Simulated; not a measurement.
Time against size: CCSD(T), alkane series in cc-pvdz, on 1 × H100

All times were clocked for whole runs of the program, start-up included, one run at a time with no other job on the machine: a node with eight NVIDIA H100 80GB cards and 96 AMD EPYC 7R13 cores. Times and memory are rounded to two significant figures, and ratios are formed from the unrounded values. A row is a single run, so small differences between rows aren't established. System services beside the runs took up to 2 cores (rounded up). Runs with a thread on every core shared the cores with them. Precision is the program's default, which can work at lower precision in parts of a run. Card memory is the largest of readings taken every 0.4 s, so short peaks can be missed, and it isn't given for runs under about 3 s. It shows what a run took, which needn't be the least that it can run in: the program holds more work at once where threads and free memory allow. The program fits or factors the two-electron integrals of a Gaussian basis by default. It has two schemes, and a run can build a set of factors by either or by both: the log gives each set's size, with a bound on the integrals' error for one scheme and none for the other.

The smallest member is CH4 (alkane series). Its input:

```yaml
crystal:
  periodic: [false, false, false]
  atoms:
    - { symbol: C, position_ang: [0.0000, 0.0000, 0.0000] }
    - { symbol: H, position_ang: [0.0000, -0.6351, 0.8924] }
    - { symbol: H, position_ang: [0.0000, -0.6351, -0.8924] }
    - { symbol: H, position_ang: [-0.9131, 0.6044, 0.0000] }
    - { symbol: H, position_ang: [0.9131, 0.6044, 0.0000] }
basis:
  gaussian: { orbitals: cc-pvdz }
correlation: { method: ccsd_t }
```

Command, without the flags for output files and display:

```bash
dft run input.yaml --backend cuda --devices 1
```

```csv
formula,electrons,basis functions,integral factors,SCF iterations,threads,wall time,stage clocks,of them the mean-field stage,outside them,CPU time,host memory (GiB),fullest card (GiB)
CH4,10,34,301 (error up to 8.7e-4 eV),15,96,1.5 s,0.49 s,0.36 s,1.0 s,6.1 s,0.79,
C2H6,18,58,518 (error up to 1.1e-3 eV),17,96,1.7 s,0.54 s,0.37 s,1.1 s,7.0 s,0.80,
C3H8,26,82,737 (error up to 1.1e-3 eV),17,96,1.7 s,0.58 s,0.39 s,1.1 s,8.1 s,0.79,
C4H10,34,106,952 (error up to 1.1e-3 eV),19,96,1.8 s,0.71 s,0.51 s,1.1 s,20 s,0.78,
C5H12,42,130,1169 (error up to 1.1e-3 eV),19,96,1.9 s,0.81 s,0.56 s,1.1 s,23 s,0.79,
C6H14,50,154,1386 (error up to 1.1e-3 eV),19,96,2.1 s,1.0 s,0.64 s,1.0 s,26 s,0.80,
C8H18,66,202,1820 (error up to 1.1e-3 eV),19,96,2.7 s,1.6 s,0.76 s,1.1 s,30 s,0.83,
C10H22,82,250,2254 (error up to 1.1e-3 eV),19,96,4.6 s,3.4 s,0.81 s,1.2 s,36 s,0.85,13
```

The stage clocks are the program's own, summed: the mean-field stage and the correlated steps. The mean-field stage is one clock over all work up to the reference state: integrals, SCF, tests for a lower state where a run makes them, the wait for a card to open. The correlated steps include the solver's set-up. Outside lie the rest of start-up and exit.

SCF iterations count the mean-field evaluations that the program logged over all starts and steps, those after a first convergence included. Correlated methods freeze the cores.

Of the smallest member's 1.5 s, 1.0 s lies outside the stage clocks, so the wall time grows less with size than the clocked work: from 34 to 250 basis functions the wall time changes by a factor of 3.0, and the time on the stage clocks by 7.0. The smallest member has under 2 s on the stage clocks, so these factors are rough.

From 34 to 250 basis functions the correlated steps go from 0.13 s to 2.6 s, and the mean-field stage from 0.36 s to 0.81 s.

In 6 of these rows the mean-field stage takes more than half of the clocked time, so the total doesn't show how the correlated steps alone grow.

Q: How long does the member with 298 basis functions take (C12H26)?

A: 8.1 s, in 19 SCF iterations, with 0.88 GiB of host memory and 24 GiB on the fullest card. Of the wall time 6.8 s is on the stage clocks and 1.4 s outside. The mean-field stage takes 0.93 s, the correlated steps 5.9 s, of them CCSD cycles 0.89 s and (T) 4.5 s.
